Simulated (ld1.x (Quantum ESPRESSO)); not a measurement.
# W: generating and testing an RRKJ potential

Aim: build the potential from the settings below, then test how well it stands in for the atom: other configurations, scattering, ghost states and the plane-wave cutoff that it needs.

The numbers are computed with ld1.x (Quantum ESPRESSO) 7.5 (LDA (PW92), scalar-relativistic, spin-unpolarised reference atom).

**1. The design**

The settings as typed:

```
element                        : tungsten (W, Z = 74)
type                           : norm-conserving RRKJ (Kleinman–Bylander form)
frozen core                    : [Kr] 4d10 4f14
valence charge                 : 14
reference configuration        : 5s2 5p6 5d4 6s1 6p0 (charge +1)
partial waves                  : 5p (bound): rc 1.90 bohr; 5d (bound): rc 2.70 bohr; 5s (bound): rc 1.30 bohr
occupied shells without a wave : 6s
local potential                : the s channel
core correction                : a·sin(br)/r model core inside 1.20 bohr
```

An earlier all-electron run gives the scale for the radii.

All-electron outer shells of the reference configuration (LDA (PW92), scalar-relativistic, ld1.x):

```tsv
shell	level (eV)	outermost node (bohr)	outermost maximum (bohr)
4d	-245.83	0.22	0.45
5s	-86.87	0.53	0.96
5p	-50.97	0.57	1.09
4f	-41.03	–	0.43
6s	-12.48	1.28	2.54
5d	-11.99	0.63	1.49
6p	-6.99	1.52	3.31
```

**2. Generation**

File W.in:

```
 &input
   title='W', zed=74., rel=1, dft='PW', iswitch=3,
   config='[Xe] 4f14 5d4 6s1 6p0',
   nld=3, rlderiv=2.95, eminld=-8.0, emaxld=5.0, deld=0.04
 /
 &inputp
   pseudotype=2, tm=.false., rho0=0.02, lloc=0,
   nlcc=.true., rcore=1.20,
   file_pseudopw='W.UPF', file_wfcaegen='ae.wfc', file_wfcncgen='nc.wfc', file_beta='beta', file_chi='chi'
 /
3
5P  2  1   6.00   0.00  1.90  1.90  0.0
5D  3  2   4.00   0.00  2.70  2.70  0.0
5S  1  0   2.00   0.00  1.30  1.30  0.0
 &test
   configts(1)='5s2 5p6 5d4 6s1 6p0'
 /
```

Command:

```console
$ ld1.x < W.in > W.out
```

What the program wrote to W.out (without the banner and most projector matrices):

```text
     Program LD1 v.7.5
     --------------------------- All-electron run ----------------------------

     W
     scalar relativistic calculation

     atomic number is 74.00
     dft =PW   lsd =0 sic =0 latt =0  beta=0.20 tr2=1.0E-14
     Exchange-correlation= PW
                           (   1   4   0   0   0   0   0)
     mesh =1273 r(mesh) =  99.08072 a.u. xmin = -7.00 dx = 0.01250
     1 Ry =  13.60569312 eV, c = 137.03599908

     n l     nl                  e(Ry)          e(Ha)          e(eV)
     1 0     1S 1( 2.00)     -5104.2840     -2552.1420    -69447.3224
     2 0     2S 1( 2.00)      -881.5347      -440.7673    -11993.8900
     2 1     2P 1( 6.00)      -771.2798      -385.6399    -10493.7969
     3 0     3S 1( 2.00)      -203.4145      -101.7073     -2767.5955
     3 1     3P 1( 6.00)      -170.7706       -85.3853     -2323.4522
     4 0     4S 1( 2.00)       -42.3559       -21.1780      -576.2817
     4 1     4P 1( 6.00)       -31.6438       -15.8219      -430.5362
     3 2     3D 1(10.00)      -133.1663       -66.5831     -1811.8192
     5 0     5S 1( 2.00)        -6.3847        -3.1924       -86.8683
     5 1     5P 1( 6.00)        -3.7460        -1.8730       -50.9670
     4 2     4D 1(10.00)       -18.0679        -9.0339      -245.8262
     4 3     4F 1(14.00)        -3.0158        -1.5079       -41.0320
     5 2     5D 1( 4.00)        -0.8816        -0.4408       -11.9953
     6 0     6S 1( 1.00)        -0.9171        -0.4586       -12.4783
     6 1     6P 1( 0.00)        -0.5139        -0.2569        -6.9919

     final scf error:  9.9E-15 reached in  26 iterations

     Etot =  -32265.518907 Ry,  -16132.759454 Ha, -438994.748703 eV

     Ekin =   35549.828743 Ry,   17774.914372 Ha,  483680.060453 eV
     Encl =  -79760.098177 Ry,  -39880.049088 Ha,-1085191.419253 eV
     Eh   =   12570.917600 Ry,    6285.458800 Ha,  171036.047143 eV
     Exc  =    -626.167073 Ry,    -313.083537 Ha,   -8519.437045 eV

     normalization and overlap integrals

     s(1S/1S) =  1.000000  <r> =   0.0184  <r2> =    0.0005  r(max) =   0.0115
     s(2S/2S) =  1.000000  <r> =   0.0776  <r2> =    0.0071  r(max) =   0.0661
     s(2P/2P) =  1.000000  <r> =   0.0695  <r2> =    0.0059  r(max) =   0.0541
     s(3S/3S) =  1.000000  <r> =   0.2012  <r2> =    0.0463  r(max) =   0.1865
     s(3P/3P) =  1.000000  <r> =   0.2014  <r2> =    0.0470  r(max) =   0.1842
     s(4S/4S) =  1.000000  <r> =   0.4498  <r2> =    0.2284  r(max) =   0.4204
     s(4P/4P) =  1.000000  <r> =   0.4783  <r2> =    0.2603  r(max) =   0.4419
     s(3D/3D) =  1.000000  <r> =   0.1824  <r2> =    0.0390  r(max) =   0.1490
     s(5S/5S) =  1.000000  <r> =   1.0664  <r2> =    1.2786  r(max) =   0.9593
     s(5P/5P) =  1.000000  <r> =   1.2488  <r2> =    1.7700  r(max) =   1.0870
     s(4D/4D) =  1.000000  <r> =   0.5116  <r2> =    0.3034  r(max) =   0.4531
     s(4F/4F) =  1.000000  <r> =   0.6077  <r2> =    0.4644  r(max) =   0.4257
     s(5D/5D) =  1.000000  <r> =   1.9648  <r2> =    4.6077  r(max) =   1.4858
     s(6S/6S) =  1.000000  <r> =   2.9406  <r2> =    9.7443  r(max) =   2.5432
     s(6P/6P) =  1.000000  <r> =   3.8556  <r2> =   16.8210  r(max) =   3.3066

     ------------------------ End of All-electron run ------------------------

     --------------------- Generating NC pseudopotential ---------------------

      Generating local pot.: lloc=0, matching radius rcloc =   1.3000

      Computing core charge for nlcc:

       r > 1.20 : true rho core
       r < 1.20 : rho core = a sin(br)/r    a=   5.74  b=   2.25

      Integrated core pseudo-charge :   4.94

      Wfc   5P  rcut= 1.908  Estimated cut-off energy=       50.56 Ry
      This function has    0 nodes for 0 < r <    1.908

      Wfc   5D  rcut= 2.707  Estimated cut-off energy=       32.21 Ry
      This function has    0 nodes for 0 < r <    2.707

     ------------------- End of pseudopotential generation -------------------

     [... the all-electron block is printed once more ...]


     Computing logarithmic derivative in   2.93646
     Computing logarithmic derivative in   2.93646
     Computing the partial wave expansion
       no projector for channel:   0
     R is outside the sphere for l=    1 j= 0.00
     R is outside the sphere for l=    2 j= 0.00

     ---------------------- Testing the pseudopotential ----------------------

     W
     scalar relativistic calculation

     atomic number is 74.00   valence charge is 14.00
     dft =PW   lsd =0 sic =0 latt =0  beta=0.20 tr2=1.0E-14
     mesh =1273 r(mesh) =  99.08072 xmin = -7.00 dx = 0.01250

     n l     nl             e AE (Ry)        e PS (Ry)    De AE-PS (Ry)
     1 0     5S   1( 2.00)       -6.38470       -6.38474        0.00003
     2 1     5P   1( 6.00)       -3.74601       -3.74601       -0.00000
     3 2     5D   1( 4.00)       -0.88164       -0.88164        0.00000
     2 0     6S   1( 1.00)       -0.91714       -0.94074        0.02360  !
     3 1     6P   1( 0.00)       -0.51389       -0.51921        0.00532  !

     eps = 8.4E-15  iter = 24

     Etot =  -32265.518907 Ry,  -16132.759454 Ha, -438994.748703 eV
     Etotps =  -141.470349 Ry,     -70.735175 Ha,   -1924.802158 eV

     Ekin =      40.182502 Ry,      20.091251 Ha,     546.710789 eV
     Encl =    -260.997620 Ry,    -130.498810 Ha,   -3551.053526 eV
     Ehrt =      99.671272 Ry,      49.835636 Ha,    1356.096736 eV
     Ecxc =     -22.352152 Ry,     -11.176076 Ha,    -304.116515 eV
     (Ecc =      -5.043878 Ry,      -2.521939 Ha,     -68.625452 eV)
     Epseu=       2.025649 Ry,       1.012824 Ha,      27.560358 eV

     ---------------------- End of pseudopotential test ----------------------
```

Run time: 1.9 s. Hardware: 1 thread of Neoverse-V2, shared host. (Generation and the later configuration tests together.)

Partial waves on a coarse radial grid (AE all-electron, PS pseudo):

| r (bohr) | 5d AE | 5d PS |
| --- | --- | --- |
| 0.135 | 0.2085 | 0.0024 |
| 0.270 | -0.1832 | 0.0187 |
| 0.405 | -0.3347 | 0.0594 |
| 0.540 | -0.1749 | 0.1294 |
| 0.675 | 0.0828 | 0.2271 |
| 0.810 | 0.3230 | 0.3442 |
| 0.945 | 0.5082 | 0.4684 |
| 1.080 | 0.6352 | 0.5856 |
| 1.215 | 0.7129 | 0.6832 |
| 1.350 | 0.7524 | 0.7523 |
| 1.485 | 0.7642 | 0.7892 |
| 1.620 | 0.7563 | 0.7954 |
| 1.755 | 0.7351 | 0.7763 |
| 1.890 | 0.7051 | 0.7399 |
| 2.025 | 0.6698 | 0.6940 |
| 2.160 | 0.6315 | 0.6453 |
| 2.295 | 0.5918 | 0.5979 |
| 2.430 | 0.5520 | 0.5538 |
| 2.565 | 0.5128 | 0.5130 |
| 2.700 | 0.4748 | 0.4748 |
| 2.835 | 0.4384 | 0.4384 |
| 2.970 | 0.4037 | 0.4037 |
| 3.105 | 0.3709 | 0.3709 |
| 3.240 | 0.3401 | 0.3401 |
| 3.375 | 0.3113 | 0.3113 |
| 3.510 | 0.2845 | 0.2845 |

[end of part 1 of 2]
